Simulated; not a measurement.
# C2H11NSi2: molecular dynamics, part 2 of 2

The plan is to follow the molecule's vibrations and see whether its bonds hold. The start is relaxed first. Runs: 120 steps of 2.5 fs under a Nosé-Hoover thermostat at 1000 K; 250 steps of 0.25 fs under a Nosé-Hoover thermostat at 300 K. SMILES of the start: CC[SiH2][SiH2]N.

RKS PBE-D4/STO-3G. Earlier steps stand in the parts before.

## (9) What the atoms did

The trajectory, every 18 steps (energies from step 0):

```
time (fs)  T (K)  potential energy change (meV/atom)  conserved energy change (meV/atom)
      0.0    300                                 0.0                                0.00
      4.5    209                                10.3                                0.02
      9.0    209                                10.4                                0.02
     13.5    293                                 0.8                                0.00
     18.0    249                                 5.9                                0.00
     22.5    246                                 6.3                                0.00
     27.0    294                                 0.9                               -0.02
     31.5    264                                 4.4                                0.00
     36.0    212                                10.5                                0.01
     40.5    236                                 7.9                                0.01
     45.0    278                                 3.3                                0.01
     49.5    187                                13.9                                0.02
     54.0    204                                12.1                                0.00
     58.5    254                                 6.7                               -0.01
     62.5    259                                 6.4                               -0.01
```

time (fs), T (K) and a bar:
```
      0.0        300 ##############################
      2.8        265 ####################
      5.5        221 ########
      8.2        217 #######
     10.8        262 ####################
     13.5        293 ############################
     16.2        280 ########################
     19.0        225 #########
     21.8        249 ################
     24.5        230 ##########
     27.2        297 #############################
     30.0        241 ##############
     32.5        272 ######################
     35.2        212 ######
     38.0        246 ###############
     40.8        242 ##############
     43.5        297 #############################
     46.2        271 ######################
     49.0        211 #####
     51.8        192 
     54.2        200 ##
     57.0        217 #######
     59.8        240 #############
     62.5        259 ###################
```

## (10) Positions and forces

Positions (Å) and forces (eV/Å):

```xyz
16
time_fs=10.5 T=252 dE=0.0875
C     1.399    1.431    0.098    1.304    0.375   -0.433
C     1.542   -0.134    0.213    1.424    0.671    1.150
Si    0.013   -0.988   -0.470    0.295   -1.074    0.740
Si   -1.679    0.466   -0.250   -0.389   -0.025   -0.017
N    -1.107    2.042    0.436   -0.067    0.646   -1.482
H     0.286    1.893    0.244    0.027   -0.360    0.649
H     1.618    1.730   -0.949   -0.052   -0.035   -0.050
H     2.098    2.050    0.733   -0.462   -0.744   -0.093
H     1.731   -0.420    1.300   -0.409    0.287   -0.981
H     2.499   -0.457   -0.329   -1.161    0.342    0.381
H    -0.241   -2.207    0.343    0.047    0.486   -0.471
H     0.322   -1.395   -1.814   -0.165   -0.135   -0.525
H    -2.312    0.787   -1.500   -0.040    0.107   -0.595
H    -2.722   -0.121    0.539   -0.481   -0.264    0.517
H    -1.397    2.026    1.454    0.128   -0.276    1.211
H    -5.932  -53.890   -2.187    0.000    0.000    0.000
16
time_fs=20.8 T=240 dE=0.1107
C     1.462    1.416    0.145   -0.130    1.174    1.379
C     1.545   -0.087    0.186    0.927   -2.108    0.149
Si   -0.016   -1.001   -0.458    0.559   -0.333    0.646
Si   -1.692    0.452   -0.252   -0.488    1.085    0.248
N    -1.095    2.100    0.368    0.381   -0.426   -0.497
H     0.357    1.733    0.447    0.004    0.584   -0.654
H     1.602    1.837   -0.864    0.274    0.161   -0.007
H     2.106    1.906    0.935   -0.209   -0.186   -0.944
H     1.769   -0.437    1.251   -0.099    0.316   -1.255
H     2.388   -0.418   -0.506   -0.547    0.130    0.957
H    -0.318   -2.181    0.369    0.242    0.188   -0.259
H     0.258   -1.428   -1.811   -0.121   -0.129   -0.318
H    -2.288    0.754   -1.555   -0.250   -0.238    0.206
H    -2.623    0.011    0.791   -0.272   -0.225   -0.464
H    -1.182    1.906    1.423   -0.272    0.006    0.813
H    -5.908  -54.137   -2.217    0.000    0.000    0.000
16
time_fs=31.2 T=260 dE=0.0793
C     1.507    1.458    0.211    0.836    0.157    0.044
C     1.547   -0.118    0.141    1.255   -0.275    0.967
Si   -0.022   -1.022   -0.441   -0.158    0.397   -0.471
Si   -1.725    0.469   -0.244   -1.090   -0.110    0.112
N    -1.068    2.129    0.317    0.029   -0.646   -0.374
H     0.396    1.957    0.326    0.360   -0.599   -0.008
H     1.823    1.929   -0.737    0.069   -0.237   -0.431
H     2.259    1.843    0.972   -1.102   -0.291   -0.289
H     1.827   -0.502    1.187   -0.549    0.422   -1.188
H     2.419   -0.455   -0.508   -0.749    0.490    0.416
H    -0.250   -2.214    0.338   -0.007   -0.243    0.315
H     0.039   -1.476   -1.834    0.212    0.165    0.168
H    -2.466    0.560   -1.529    0.501    0.233    0.448
H    -2.760   -0.045    0.715    0.682    0.366   -0.398
H    -1.075    1.893    1.371   -0.289    0.169    0.690
H    -5.883  -54.390   -2.248    0.000    0.000    0.000
16
time_fs=41.8 T=272 dE=0.0618
C     1.583    1.478    0.218    0.200   -1.846    0.979
C     1.560   -0.128    0.113    0.907    0.346    1.294
Si   -0.033   -1.033   -0.427   -0.138    1.312   -1.134
Si   -1.767    0.491   -0.231   -0.221   -0.684    0.349
N    -1.046    2.110    0.278   -0.267    0.013   -0.469
H     0.499    1.870    0.208   -0.538    0.351   -0.081
H     2.104    1.827   -0.677    0.201    0.692   -0.157
H     2.066    1.841    1.181   -0.260   -0.354   -1.098
H     1.767   -0.574    1.152    0.068    0.662   -1.289
H     2.431   -0.381   -0.557   -0.609   -0.265    0.505
H    -0.143   -2.204    0.388   -0.228   -0.544    0.351
H     0.002   -1.448   -1.848    0.136    0.044    0.520
H    -2.453    0.604   -1.534    0.361    0.188    0.287
H    -2.801   -0.036    0.698    0.382    0.291   -0.199
H    -1.196    2.107    1.357    0.005   -0.207    0.142
H    -5.858  -54.645   -2.278    0.000    0.000    0.000
16
time_fs=52.0 T=198 dE=0.2037
C     1.631    1.403    0.198   -1.152    2.222    1.767
C     1.588   -0.092    0.116    0.667   -3.241    0.486
Si   -0.049   -1.012   -0.421    0.342    0.845    0.113
Si   -1.799    0.495   -0.209    1.599   -0.010   -0.165
N    -1.037    2.089    0.228    0.123    0.359   -0.111
H     0.531    1.835    0.070    0.106    0.032    0.163
H     2.274    1.980   -0.469    0.337   -0.217   -0.801
H     1.905    1.750    1.238   -0.113   -0.372   -0.707
H     1.883   -0.525    1.139   -0.494    0.444   -1.236
H     2.346   -0.529   -0.592   -0.183    0.558    0.310
H    -0.177   -2.188    0.428   -0.125   -0.061   -0.001
H     0.118   -1.481   -1.805   -0.141    0.102    0.265
H    -2.278    0.811   -1.532   -0.587   -0.300   -0.383
H    -2.787    0.093    0.751   -0.674   -0.279    0.178
H    -1.268    2.184    1.289    0.296   -0.082    0.122
H    -5.833  -54.895   -2.308    0.000    0.000    0.000
16
time_fs=62.5 T=259 dE=0.1021
C     1.618    1.422    0.218   -0.704   -1.360    0.737
C     1.607   -0.186    0.095    0.491    0.934    1.182
Si   -0.055   -0.964   -0.404   -0.068   -0.939    0.681
Si   -1.802    0.494   -0.193    0.715    0.238   -0.760
N    -1.021    2.094    0.172    0.190    0.581    0.570
H     0.526    1.902    0.009    0.586   -0.444    0.235
H     2.371    1.819   -0.475    0.060    0.502   -0.152
H     1.887    1.662    1.282   -0.066    0.275   -0.708
H     1.932   -0.583    1.122   -0.400    0.239   -1.355
H     2.398   -0.473   -0.646   -0.439   -0.046    0.364
H    -0.332   -2.158    0.433    0.176    0.472   -0.246
H     0.122   -1.485   -1.740   -0.226    0.033   -0.396
H    -2.408    0.705   -1.487   -0.053   -0.053   -0.460
H    -2.912    0.137    0.638   -0.304   -0.351    0.756
H    -1.083    2.164    1.271    0.041   -0.082   -0.448
H    -5.808  -55.154   -2.340    0.000    0.000    0.000
```

Reading of run 2. This run starts from the wreck of the unstable one, so it says nothing of the intended system. Against a set 300 K the second half averages 237 K with a spread of 33 K; 8 meV/atom has gone into potential energy, and a thermostat that acts over some 100 fs has not made it up in 62 fs. The conserved energy strays from its start by at most 0.02 meV/atom, under 0.1 % of the mean kinetic energy, so a step of 0.25 fs is short enough over this time. The bonds all hold.

## (11) What came out

The summary covers parts 1 to 2.

| quantity | value |
| --- | --- |
| relaxation of the start | 6 moves, 0.769 eV lower |
| run 1: length | 120 steps of 2.5 fs |
| run 1: temperature, first and last step | 1000 and 748 K |
| run 1: temperature, second half | mean 891 K, from 706 to 1078 K |
| run 1: potential energy, second half | +478 meV/atom from this run's first step |
| run 1: largest change of the conserved energy | 1814.51 meV/atom |
| run 1: bonds formed or broken | 1 |
| run 2: length | 250 steps of 0.25 fs |
| run 2: temperature, first and last step | 300 and 259 K |
| run 2: temperature, second half | mean 237 K, from 168 to 297 K |
| run 2: potential energy, second half | +8 meV/atom from this run's first step |
| run 2: largest change of the conserved energy | 0.02 meV/atom |
| run 2: bonds formed or broken | 0 |

What this shows: Mean temperatures of the second halves: none that means anything (unstable run), 237 K. Bonds changed in run 1 (an artefact of the unstable or too long step). 62 fs on 16 atoms is far too short and small for converged averages. The nuclei move classically, without zero-point motion, which matters most for hydrogen. The basis is very small, so the numbers are rough.

Wall time of the runs with 16 atoms in the input: PBE-D4/STO-3G relaxation, 33 s; PBE-D4/STO-3G dynamics (2 runs), 6.2 to 12 min each. They ran on one thread of Arm Neoverse V2. Launch command: `dft run input.yaml --threads 1 --pin off --max-ram 2048MiB --backend cpu --events-out ev --progress --plain --runs-dir out`. Each time covers all that its run computed. The hosts were shared with other jobs. The program was a development build.
